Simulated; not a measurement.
# Zr3AlN: what a guessed cell relaxes into

Where does this trial cell of Zr3AlN go when cell and atoms are let free?

Computed with an electronic-structure code (DFT PBE, scalar-relativistic, plane waves, PAW, unless a step's input says otherwise).

## Step 1: Starting point

It takes space group P-62m (No. 189, hexagonal). Conventional cell: a = 4.751 Å, b = 4.751 Å, c = 4.853 Å, α = 90.00°, β = 90.00°, γ = 120.00°. Zr (site symmetry m2m) is surrounded by 2 N at 2.25 to 2.50 Å and 4 Zr at 2.39 Å. Al (site symmetry -62m) is surrounded by 2 N at 2.43 Å. N (site symmetry -62m) has 6 Zr at 2.25 to 2.50 Å and 2 Al at 2.43 Å as nearest neighbours.

Coordinates:

```
CELL_PARAMETERS angstrom
4.75057 0.00000 0.00000
-2.37528 4.11411 0.00000
0.00000 0.00000 4.85271
ATOMIC_POSITIONS crystal
Zr 0.52727 0.00000 0.00000
Zr 0.00000 0.52727 0.00000
Zr 0.47273 0.47273 0.00000
Al 0.00000 0.00000 0.50000
N 0.00000 0.00000 0.00000
```

A structure generator made this guess: random cell by space group and Wyckoff sites (P-62m, No. 189). Lengths come from tabulated atomic sizes and are only a guess.

## Step 2: The guess as it stands, on a coarse mesh

input.yaml

```yaml
crystal:
  lattice:
    - [4.75056893, 0.0, 0.0]
    - [-2.37528447, 4.11411338, 0.0]
    - [0.0, 0.0, 4.85270587]
  atoms:
    - { symbol: Zr, position: [0.52726725, 0.0, 0.0] }
    - { symbol: Zr, position: [0.0, 0.52726725, 0.0] }
    - { symbol: Zr, position: [0.47273275, 0.47273275, 0.0] }
    - { symbol: Al, position: [0.0, 0.0, 0.5] }
    - { symbol: "N", position: [0.0, 0.0, 0.0] }
basis:
  ecutwfc: 420
kpoints:
  mp_grid: { grid: [6, 6, 4] }
hamiltonian:
  xc: pbe
scf:
  occupations: { method: gaussian, width: 0.1 }
  lower_state_search: "off"
output:
  forces: true
  stress: true
  eigenvalues: true
```

Run with:

```sh
dft run input.yaml --threads 1 --pin off --max-ram 2560MiB --backend cpu --events-out ev --progress --plain --runs-dir out
```

Log (excerpt; [...] marks lines left out):

```text
[...]
SCF converged after 7 iterations
Free energy (F): -13466.237267 eV
[...]
E sigma→0 (E₀):  -13466.217217 eV
Entropy (-TS):   -0.040098 eV (-8.020 meV/atom)
Fermi energy:    11.851321 eV
[...]
--- Forces (eV/Å), atoms counted from 1 ---
  atom   1  Zr    -0.54949939    -0.00000000     0.00000000
  atom   2  Zr     0.27474970    -0.47588043     0.00000000
  atom   3  Zr     0.27474970     0.47588043     0.00000000
  atom   4  Al     0.00000000     0.00000000     0.00000000
  atom   5  N     -0.00000000     0.00000000     0.00000000
[...]
--- Stress (GPa, compression-positive) ---
       44.400148       0.000000       0.000000
       -0.000000      44.400148       0.000000
        0.000000       0.000000     -16.374494
  P = ⅓ Tr σ = 24.1419 GPa (241.419 kbar)
--- Band table (eV; the first three rows and the last of 21) ---
  k-point 0: bands = ["-37.4542", "-35.9777", "-35.9777", "-18.6060", "-16.3899", "-16.3899", "-15.2474", "-14.0974", "-14.0974", "-13.0178", "-12.2681", "-12.2681", "-3.3922", "6.5860", "7.2663", "7.8408", "8.4016", "8.6576", "8.6576", "9.9046", "9.9046", "10.7067", "10.7067", "13.6946", [...]
[...]
```

Run time: 3.4 s. Hardware: 1 thread of Intel Xeon Platinum 8488C (Sapphire Rapids), shared host; peak memory 0.4 GiB.

The probe gives pressure 24.1 GPa, largest force 0.55 eV/Å, gap on this mesh none (metal). A cheap, loose relaxation comes first.

## Step 3: Coarse relaxation

Edit input.yaml of step 2 so:

```diff
@@ -24 +24,6 @@
   eigenvalues: true
+relax:
+  adjacent_minimum: "off"
+  f_tol: 0.04
+  max_steps: 70
+  cell: { stress_tol: 0.4 }
```

Run with:

```sh
dft run input.yaml --threads 1 --pin off --max-ram 2560MiB --backend cpu --events-out ev --progress --plain --runs-dir out
```

Log:

```text
Warning: RAYON_NUM_THREADS=1 ignored (pool sized by the plan → 1); use --threads N
Engine: dft, x86_64-unknown-linux-gnu
Pseudopotentials: kind: paw
Pseudopotential: Zr, paw, valence charge 12, recommended cutoff 420 eV (normal), Zr.paw
Pseudopotential: Al, paw, valence charge 3, recommended cutoff 420 eV (normal), Al.paw
Pseudopotential: N, paw, valence charge 5, recommended cutoff 420 eV (normal), N.paw
Functional definition: PBE
  parameter kappa = 0.804
  parameter beta = 0.06672455060314922
  exchange = pbe_x(kappa = kappa, mu = beta*pi^2/3)
  correlation = pbe_c(beta = beta)
Crystal: 5 atoms, lattice volume = 94.843 Å³
Basis set: ecut = 420 eV, 1847 PW (Γ), exchange–correlation on 64×64×72 points (8 copies of the dense FFT grid, shifted against one another)
Bands: 27, of which v1, the nominal top of the filled ones, is band 22 counted from 1 (21 counted from 0)
Symmetry: 12 space group operations
Space group: P-62m (ITA 189), of the structure as read, at distance tolerance 4.6e-5 Å
k-points: 21 of 144 (time reversal used)
Non-local potential: Zr, projectors of the file, l = 0: 3, l = 1: 2, l = 2: 2, l = 3: 2
Non-local potential: Al, projectors of the file, l = 0: 2, l = 1: 2, l = 2: 1
Non-local potential: N, projectors of the file, l = 0: 2, l = 1: 2, l = 2: 1
PAW form: soft (Blöchl's): semilocal exchange-correlation on the pseudo side does not see the compensation charge
PAW one-centre angular grid: Zr, 590 points (default); XC on 64 Gauss nodes
PAW one-centre angular grid: Al, 110 points (default); XC on 64 Gauss nodes
PAW one-centre angular grid: N, 110 points (default); XC on 64 Gauss nodes
Initial density: superposition of atomic densities (neutral atoms: chi_scale 0, normalization atom), corrected by the library's trained network
Initial wavefunctions: pseudopotential atomic-orbital guess
Functional: x = pbe(κ = 0.804, μ = 0.2195149727645171), c = pbe(β = 0.06672455060314922)
SCF iter   1: F=—  HF=-13466.262839 eV  |F-HF|=—  |Δ(HF+E_count)|=         —  Δρ=1.13e-2  dr2=1.52e-1  ethr=1.77e-3  ⟨swp⟩=5.0  Hψ=2461  notcnv=0
preconditioner: auto → Kerker (q_TF=auto, 2.400 Å⁻¹)  [metal: Δε(μ)=0.022 eV  Ē_g=5.537 eV  σ=0.100 eV  W_gap=0.12  n_scr=20 (ndim 8)  ℏωp=17.1 eV  f_vac=0.000  D(μ)=7.53/eV (n_scr^D=82)]
SCF iter   2: F=—  HF=-13466.242737 eV  |F-HF|=—  |Δ(HF+E_count)|=   2.01e-2  Δρ=5.56e-3  dr2=3.76e-2  ethr=3.45e-4  ⟨swp⟩=1.0  Hψ=735  notcnv=0
SCF iter   3: F=—  HF=-13466.237500 eV  |F-HF|=—  |Δ(HF+E_count)|=   5.24e-3  Δρ=1.09e-3  dr2=1.79e-3  ethr=8.56e-5  ⟨swp⟩=2.5  Hψ=801  notcnv=0
SCF iter   4: F=—  HF=-13466.237317 eV  |F-HF|=—  |Δ(HF+E_count)|=   1.84e-4  Δρ=2.98e-4  dr2=2.13e-4  ethr=4.07e-6  ⟨swp⟩=2.0  Hψ=672  notcnv=0
SCF iter   5: F=—  HF=-13466.237292 eV  |F-HF|=—  |Δ(HF+E_count)|=   2.46e-5  Δρ=8.42e-5  dr2=1.24e-5  ethr=4.83e-7  ⟨swp⟩=2.0  Hψ=700  notcnv=0
SCF iter   6: F=—  HF=-13466.237266 eV  |F-HF|=—  |Δ(HF+E_count)|=   2.58e-5  Δρ=1.93e-5  dr2=3.77e-7  ethr=2.81e-8  ⟨swp⟩=2.0  Hψ=737  notcnv=0  defer=1
SCF iter   7: F=-13466.237267 eV  HF=-13466.237267 eV  |F-HF|=4.45e-9  |Δ(HF+E_count)|=   1.29e-7  Δρ=4.12e-6  dr2=1.53e-8  ethr=2.27e-10  ⟨swp⟩=6.2  Hψ=2346  notcnv=0
SCF 1 converged in 7 iterations: F = -13466.237267 eV  dr2 = 1.53e-8
relax step   1: F+E_penalty+E_count = -13466.23726659 eV  Δ(F+E_penalty+E_count) = +0.000e0 eV  max|allowed force component| = 5.495e-1 eV/Å  Δτ_max = 0.0000 Å  P = +24.142 GPa  Ω = 94.843 Å³  (7 SCF iters, dr2 threshold 1.00e-7 eV, accepted)
Crystal: 5 atoms, lattice volume = 101.302 Å³
Basis set: ecut = 420 eV, 1989 PW (Γ), exchange–correlation on 64×64×72 points (8 copies of the dense FFT grid, shifted against one another)
Initial density: handed on by an earlier stage of this run
Initial wavefunctions: those handed on with the density
iter 1 solved again at ethr=1.06e-3 eV; its pass at ethr=3.10e-3 eV (dr2=4.67e-1 eV) is discarded
SCF iter   1: F=—  HF=-13468.526863 eV  |F-HF|=—  |Δ(HF+E_count)|=         —  Δρ=1.23e-2  dr2=4.68e-1  ethr=1.06e-3  ⟨swp⟩=1.0  Hψ=3275  notcnv=0
preconditioner: auto → Kerker (q_TF=auto, 2.374 Å⁻¹)  [metal: Δε(μ)=0.027 eV  Ē_g=5.280 eV  σ=0.100 eV  W_gap=0.15  n_scr=20 (ndim 8)  ℏωp=16.5 eV  f_vac=0.000  D(μ)=6.84/eV (n_scr^D=70)]
SCF iter   2: F=—  HF=-13468.469221 eV  |F-HF|=—  |Δ(HF+E_count)|=   5.76e-2  Δρ=5.86e-3  dr2=1.20e-1  ethr=1.06e-3  ⟨swp⟩=1.0  Hψ=567  notcnv=0
SCF iter   3: F=—  HF=-13468.445683 eV  |F-HF|=—  |Δ(HF+E_count)|=   2.35e-2  Δρ=1.48e-3  dr2=7.69e-3  ethr=2.73e-4  ⟨swp⟩=2.0  Hψ=683  notcnv=0
SCF iter   4: F=—  HF=-13468.444003 eV  |F-HF|=—  |Δ(HF+E_count)|=   1.68e-3  Δρ=3.84e-4  dr2=2.72e-4  ethr=1.75e-5  ⟨swp⟩=1.9  Hψ=836  notcnv=0
SCF iter   5: F=—  HF=-13468.443994 eV  |F-HF|=—  |Δ(HF+E_count)|=   9.04e-6  Δρ=1.39e-4  dr2=4.19e-5  ethr=6.18e-7  ⟨swp⟩=1.8  Hψ=644  notcnv=0
SCF iter   6: F=—  HF=-13468.443991 eV  |F-HF|=—  |Δ(HF+E_count)|=   2.38e-6  Δρ=4.16e-5  dr2=3.97e-6  ethr=9.53e-8  ⟨swp⟩=2.1  Hψ=749  notcnv=0
SCF iter   7: F=-13468.443990 eV  HF=-13468.443991 eV  |F-HF|=1.36e-7  |Δ(HF+E_count)|=   8.05e-7  Δρ=1.22e-5  dr2=2.25e-7  ethr=1.14e-9  ⟨swp⟩=6.8  Hψ=2409  notcnv=0
SCF 2 converged in 7 iterations: F = -13468.443990 eV  dr2 = 2.25e-7
relax step   2: F+E_penalty+E_count = -13468.44399041 eV  Δ(F+E_penalty+E_count) = -2.207e0 eV  max|allowed force component| = 2.524e-1 eV/Å  Δτ_max = 0.0132 Å  P = +8.749 GPa  Ω = 101.302 Å³  energy of the carried Pulay correction = -5.560e-3 eV  (7 SCF iters, dr2 threshold 5.00e-7 eV, accepted)
Crystal: 5 atoms, lattice volume = 101.329 Å³
Basis set: ecut = 420 eV, 2001 PW (Γ), exchange–correlation on 64×64×72 points (8 copies of the dense FFT grid, shifted against one another)
iter 1 solved again at ethr=2.11e-4 eV; its pass at ethr=3.10e-3 eV (dr2=9.29e-2 eV) is discarded
SCF iter   1: F=—  HF=-13469.679575 eV  |F-HF|=—  |Δ(HF+E_count)|=         —  Δρ=8.71e-3  dr2=9.33e-2  ethr=2.11e-4  ⟨swp⟩=1.0  Hψ=3461  notcnv=0
preconditioner: auto → Resta (q_TF=auto, 2.374 Å⁻¹)  ε∞=10.8  [insulator: Δε(μ)=0.142 eV  Ē_g=5.270 eV  σ=0.100 eV  W_gap=0.61  n_scr=20 (ndim 8)  ℏωp=16.5 eV  f_vac=0.000  D(μ)=2.11/eV (n_scr^D=8)  ε∞_Penn≈10.8]
SCF iter   2: F=—  HF=-13469.665202 eV  |F-HF|=—  |Δ(HF+E_count)|=   1.44e-2  Δρ=4.10e-3  dr2=1.83e-2  ethr=2.11e-4  ⟨swp⟩=2.0  Hψ=767  notcnv=0
SCF iter   3: F=—  HF=-13469.661985 eV  |F-HF|=—  |Δ(HF+E_count)|=   3.22e-3  Δρ=2.15e-3  dr2=5.42e-3  ethr=4.16e-5  ⟨swp⟩=2.0  Hψ=732  notcnv=0
SCF iter   4: F=—  HF=-13469.660765 eV  |F-HF|=—  |Δ(HF+E_count)|=   1.22e-3  Δρ=4.19e-4  dr2=2.51e-4  ethr=1.23e-5  ⟨swp⟩=2.2  Hψ=797  notcnv=0
SCF iter   5: F=—  HF=-13469.660782 eV  |F-HF|=—  |Δ(HF+E_count)|=   1.72e-5  Δρ=1.14e-4  dr2=1.72e-5  ethr=5.70e-7  ⟨swp⟩=2.2  Hψ=840  notcnv=0
SCF iter   6: F=—  HF=-13469.660780 eV  |F-HF|=—  |Δ(HF+E_count)|=   2.47e-6  Δρ=1.97e-5  dr2=5.32e-7  ethr=3.91e-8  ⟨swp⟩=2.0  Hψ=695  notcnv=0
SCF iter   7: F=-13469.660780 eV  HF=-13469.660780 eV  |F-HF|=2.02e-9  |Δ(HF+E_count)|=   1.94e-9  Δρ=4.26e-6  dr2=2.44e-8  ethr=1.14e-9  ⟨swp⟩=5.9  Hψ=2197  notcnv=0
SCF 3 converged in 7 iterations: F = -13469.660780 eV  dr2 = 2.44e-8
relax step   3: F+E_penalty+E_count = -13469.66077963 eV  Δ(F+E_penalty+E_count) = -1.217e0 eV  max|allowed force component| = 1.626e-1 eV/Å  Δτ_max = 0.0085 Å  P = +2.622 GPa  Ω = 101.329 Å³  energy of the carried Pulay correction = -5.583e-3 eV  (7 SCF iters, dr2 threshold 5.00e-7 eV, accepted)
[... from here on, the SCF cycles and remarks between the steps are left out ...]
relax step   4: F+E_penalty+E_count = -13470.55251367 eV  Δ(F+E_penalty+E_count) = -8.917e-1 eV  max|allowed force component| = 2.026e-1 eV/Å  Δτ_max = 0.0076 Å  P = -0.059 GPa  Ω = 99.198 Å³  energy of the carried Pulay correction = -3.790e-3 eV  (7 SCF iters, dr2 threshold 5.00e-7 eV, accepted)
relax step   5: F+E_penalty+E_count = -13471.32700343 eV  Δ(F+E_penalty+E_count) = -7.745e-1 eV  max|allowed force component| = 2.595e-1 eV/Å  Δτ_max = 0.0151 Å  P = -0.254 GPa  Ω = 95.989 Å³  energy of the carried Pulay correction = -1.013e-3 eV  (7 SCF iters, dr2 threshold 5.00e-7 eV, accepted)
relax step   6: F+E_penalty+E_count = -13471.98177142 eV  Δ(F+E_penalty+E_count) = -6.548e-1 eV  max|allowed force component| = 2.429e-1 eV/Å  Δτ_max = 0.0245 Å  P = +0.782 GPa  Ω = 92.689 Å³  energy of the carried Pulay correction = +1.940e-3 eV  (7 SCF iters, dr2 threshold 5.00e-7 eV, accepted)
relax step   7: F+E_penalty+E_count = -13472.34750768 eV  Δ(F+E_penalty+E_count) = -3.657e-1 eV  max|allowed force component| = 1.303e-1 eV/Å  Δτ_max = 0.0348 Å  P = +4.191 GPa  Ω = 89.644 Å³  energy of the carried Pulay correction = +4.759e-3 eV  (7 SCF iters, dr2 threshold 5.00e-7 eV, accepted)
relax step   8: F+E_penalty+E_count = -13472.40702615 eV  Δ(F+E_penalty+E_count) = -5.952e-2 eV  max|allowed force component| = 3.078e-3 eV/Å  Δτ_max = 0.0251 Å  P = +1.748 GPa  Ω = 91.639 Å³  energy of the carried Pulay correction = +2.901e-3 eV  (6 SCF iters, dr2 threshold 5.00e-7 eV, accepted)
relax step   9: F+E_penalty+E_count = -13472.41354379 eV  Δ(F+E_penalty+E_count) = -6.518e-3 eV  max|allowed force component| = 1.506e-5 eV/Å  Δτ_max = 0.0007 Å  P = -0.195 GPa  Ω = 93.246 Å³  energy of the carried Pulay correction = +1.434e-3 eV  (5 SCF iters, dr2 threshold 5.00e-7 eV, accepted)
relax step  10: F+E_penalty+E_count = -13472.49721728 eV  Δ(F+E_penalty+E_count) = -8.367e-2 eV  max|allowed force component| = 1.647e-5 eV/Å  Δτ_max = 0.0000 Å  P = +0.631 GPa  Ω = 93.246 Å³  stress off target by 9.97e-1 GPa  SCF on the basis re-selected at this cell (its energy is not comparable with the rows above)  (6 SCF iters)
relax step  11: F+E_penalty+E_count = -13472.49922238 eV  Δ(F+E_penalty+E_count) = -2.005e-3 eV  max|allowed force component| = 6.240e-4 eV/Å  Δτ_max = 0.0001 Å  P = +0.101 GPa  Ω = 93.808 Å³  energy of the carried Pulay correction = -4.007e-4 eV  (5 SCF iters, dr2 threshold 5.00e-7 eV, accepted)
iter 1 solved again at ethr=1.23e-7 eV; its pass at ethr=3.10e-3 eV (dr2=5.42e-5 eV) is discarded
SCF iter   1: F=—  HF=-13472.499233 eV  |F-HF|=—  |Δ(HF+E_count)|=         —  Δρ=2.44e-5  dr2=1.10e-7  ethr=1.23e-7  ⟨swp⟩=3.0  Hψ=4094  notcnv=0
preconditioner: auto → Resta (q_TF=auto, 2.405 Å⁻¹)  ε∞=11.1  [insulator: Δε(μ)=0.128 eV  Ē_g=5.391 eV  σ=0.100 eV  W_gap=0.63  n_scr=26 (ndim 8)  ℏωp=17.1 eV  f_vac=0.000  D(μ)=2.11/eV (n_scr^D=8)  ε∞_Penn≈11.1]
SCF iter   2: F=—  HF=-13472.499662 eV  |F-HF|=—  |Δ(HF+E_count)|=   4.28e-4  Δρ=1.20e-5  dr2=3.23e-8  ethr=2.50e-10  ⟨swp⟩=3.0  Hψ=837  notcnv=0
SCF iter   3: F=—  HF=-13472.499662 eV  |F-HF|=—  |Δ(HF+E_count)|=   1.15e-7  Δρ=2.81e-6  dr2=5.80e-9  ethr=7.34e-11  ⟨swp⟩=2.0  Hψ=734  notcnv=0
SCF iter   4: F=-13472.499662 eV  HF=-13472.499662 eV  |F-HF|=7.31e-10  |Δ(HF+E_count)|=   4.67e-9  Δρ=1.27e-6  dr2=1.29e-9  ethr=7.27e-12  ⟨swp⟩=5.2  Hψ=1967  notcnv=0
SCF 12 converged in 4 iterations: F = -13472.499662 eV  dr2 = 1.29e-9
relax step  12: F+E_penalty+E_count = -13472.49966168 eV  Δ(F+E_penalty+E_count) = -4.393e-4 eV  max|allowed force component| = 6.239e-4 eV/Å  Δτ_max = 0.0000 Å  P = +0.107 GPa  Ω = 93.808 Å³  stress off target by 1.32e-1 GPa  SCF on the basis re-selected at this cell (its energy is not comparable with the rows above)  (4 SCF iters)
basis re-selected at this cell: Δ(F+E_penalty+E_count) = -4.393e-4 eV, ΔP = +0.006 GPa vs the last step (what re-selecting the basis moved, of the pressure what is left beyond the Pulay correction that the steps carried, after the strain that the cell walked since its last selection, with what the two solves' SCF thresholds leave and, on support functions, any second-order correction that the steps lacked; it is no measure of the basis error at this ecutwfc). This SCF's stress stands 1.32e-1 GPa from its target on what of the cell is left free (relax.cell.stress_tol is 4.00e-1 GPa) and its largest allowed force component is 6.24e-4 eV/Å (relax.f_tol is 4.00e-2 eV/Å): within both
SCF converged after 4 iterations
Free energy (F): -13472.499662 eV
Harris-Foulkes:  -13472.499662 eV  (|F-HF|=7.31e-10)
Internal energy: -13472.489112 eV  (E = F + TS)
E sigma→0 (E₀):  -13472.494387 eV
Entropy (-TS):   -0.010550 eV (-2.110 meV/atom)
Fermi energy:    12.173894 eV
--- Per-component energies (eV) ---
  E_band       = -311.112675
  E_kinetic    = 1158.514577
  E_local      = -2423.107038  (includes V_loc(G=0)·N_el)
  E_nonlocal   = 300.980313
  E_hartree    = 798.703674
  E_xc         = -585.320092
  E_vxc        = -678.992032  (∫ρ·V_xc dr)
  E_paw        = -9458.451832  (= ΣΔE_a)
  E_vpaw       = -265.916165  (= ΣTr[D̂ρ^β])
  E_aug_tail   = 0.000170  (compensation charges beyond the density's cutoff)
  E_ewald      = -3263.808885
  E_smearing   = -0.010550  (= −TS)
  E_closure    = 0.000000  (closes the sum)
  Σ components = -13472.499662   (vs F -13472.499662, Δ=0.00e0)
--- Forces (eV/Å), atoms counted from 1 ---
  atom   1  Zr    -0.00062394    -0.00000000    -0.00000000
  atom   2  Zr     0.00031197    -0.00054035    -0.00000000
  atom   3  Zr     0.00031197     0.00054035     0.00000000
  atom   4  Al    -0.00000000    -0.00000000     0.00000000
  atom   5  N      0.00000000     0.00000000    -0.00000000
  max |Σ_I F_I| component: 3.50e-20 eV/Å
--- Stress (GPa, compression-positive) ---
        0.132334      -0.000000      -0.000000
       -0.000000       0.132334      -0.000000
       -0.000000      -0.000000       0.055696
  P = ⅓ Tr σ = 0.1068 GPa (1.068 kbar)
--- Band table (eV; the first three rows and the last of 21) ---
  k-point 0: bands = ["-36.5727", "-36.2254", "-36.2254", "-15.7323", "-15.0464", "-15.0464", "-14.4992", "-14.2004", "-14.2004", "-13.9225", "-13.5272", "-13.5272", "-3.2601", "7.4044", "7.6956", "8.0117", "8.0117", "9.5476", "10.3980", "10.3980", "11.9273", "12.3836", "12.5147", "12.5147", "13.1077", "13.1077", "14.9217"]
  k-point 1: bands = ["-36.5648", "-36.2186", "-36.2186", "-15.7162", "-15.0323", "-15.0323", "-14.6188", "-14.2954", "-14.2954", "-13.9153", "-13.5211", "-13.5211", "-3.0184", "5.9479", "8.2627", "8.2627", "8.7341", "10.3508", "10.3667", "10.6692", "10.6692", "11.2137", "11.2137", "12.7560", "13.7812", "13.7812", "15.9944"]
  k-point 2: bands = ["-36.5570", "-36.2118", "-36.2118", "-15.7000", "-15.0182", "-15.0182", "-14.7354", "-14.3888", "-14.3888", "-13.9081", "-13.5150", "-13.5150", "-2.7469", "5.0057", "8.7588", "8.7588", "9.2107", "9.4822", "9.8567", "9.8567", "10.9069", "10.9069", "11.9077", "12.9388", "15.6249", "16.1367", "16.1367"]
  k-point 20: bands = ["-36.3877", "-36.3877", "-36.2126", "-14.9173", "-14.9173", "-14.8052", "-14.5644", "-14.5644", "-14.3905", "-14.2250", "-14.2250", "-13.7884", "-2.5376", "4.7751", "7.7036", "7.7036", "10.3969", "10.3969", "11.5326", "11.5326", "11.6016", "12.0794", "12.0794", "12.0809", "15.1157", "15.1157", "15.3607"]
--- Relaxed structure (10 steps of the walk, 10 accepted, 2 SCFs on fresh bases) ---
  F+E_penalty+E_count = -13472.49966168 eV   max|allowed force component| = 6.239e-4 eV/Å   (the final SCF, on the basis selected at the relaxed cell)
  cell:  # Å, volume = 93.8076 Å³
    - [5.549135854608257, 3.3720120607093635e-9, 0.0]
    - [-2.774567930224376, 4.805692617455815, 0.0]
    - [0.0, 0.0, 3.5176827321898556]
  atoms:
    - { symbol: Zr, position: [0.5000292561603564, 1.3569566042711632e-18, 0.0] }
    - { symbol: Zr, position: [-5.551115123125783e-17, 0.5000292561603564, 0.0] }
    - { symbol: Zr, position: [0.49997074383964335, 0.4999707438396435, 0.0] }
    - { symbol: Al, position: [-2.4176380755639493e-19, 5.389237584254268e-19, 0.49999999999999994] }
    - { symbol: N, position: [-2.4176380755639483e-19, 5.389237584254271e-19, 0.0] }
```

It took 48 s on 1 thread of Intel Xeon Platinum 8488C (Sapphire Rapids), shared host; peak memory 0.42 GiB.

Step by step:

| step | energy from step 1 (eV/cell) | largest force component (eV/Å) | pressure (GPa) | volume (Å³) |
| --- | --- | --- | --- | --- |
| 1 | 0.0000 | 0.5495 | 24.14 | 94.84 |
| 2 | -2.2067 | 0.2524 | 8.75 | 101.30 |
| 3 | -3.4235 | 0.1626 | 2.62 | 101.33 |
| 4 | -4.3152 | 0.2026 | -0.06 | 99.20 |
| 5 | -5.0897 | 0.2595 | -0.25 | 95.99 |
| 6 | -5.7445 | 0.2429 | 0.78 | 92.69 |
| 7 | -6.1102 | 0.1303 | 4.19 | 89.64 |
| 8 | -6.1698 | 0.0031 | 1.75 | 91.64 |
| 9 | -6.1763 | 0.0000 | -0.20 | 93.25 |
| 10 | -6.2599 | 0.0000 | 0.63 | 93.25 |
| 11 | -6.2620 | 0.0006 | 0.10 | 93.81 |
| 12 | -6.2624 | 0.0006 | 0.11 | 93.81 |

Step 1 is the start. Steps 10, 12 each repeat the geometry before them on a plane-wave basis chosen anew, so the energy can jump there without any move.

|  | before | after | change |
| --- | --- | --- | --- |
| a (Å) | 4.751 | 5.549 | +16.8 % |
| b (Å) | 4.751 | 5.549 | +16.8 % |
| c (Å) | 4.853 | 3.518 | -27.5 % |
| volume (Å³/atom) | 18.97 | 18.76 | -1.1 % |
| shortest distance (Å) | 2.246 | 1.759 | -21.7 % |
| space group (0.01 Å) | P-62m | P6/mmm | changed |

(Part 1 of 2 ends here.)
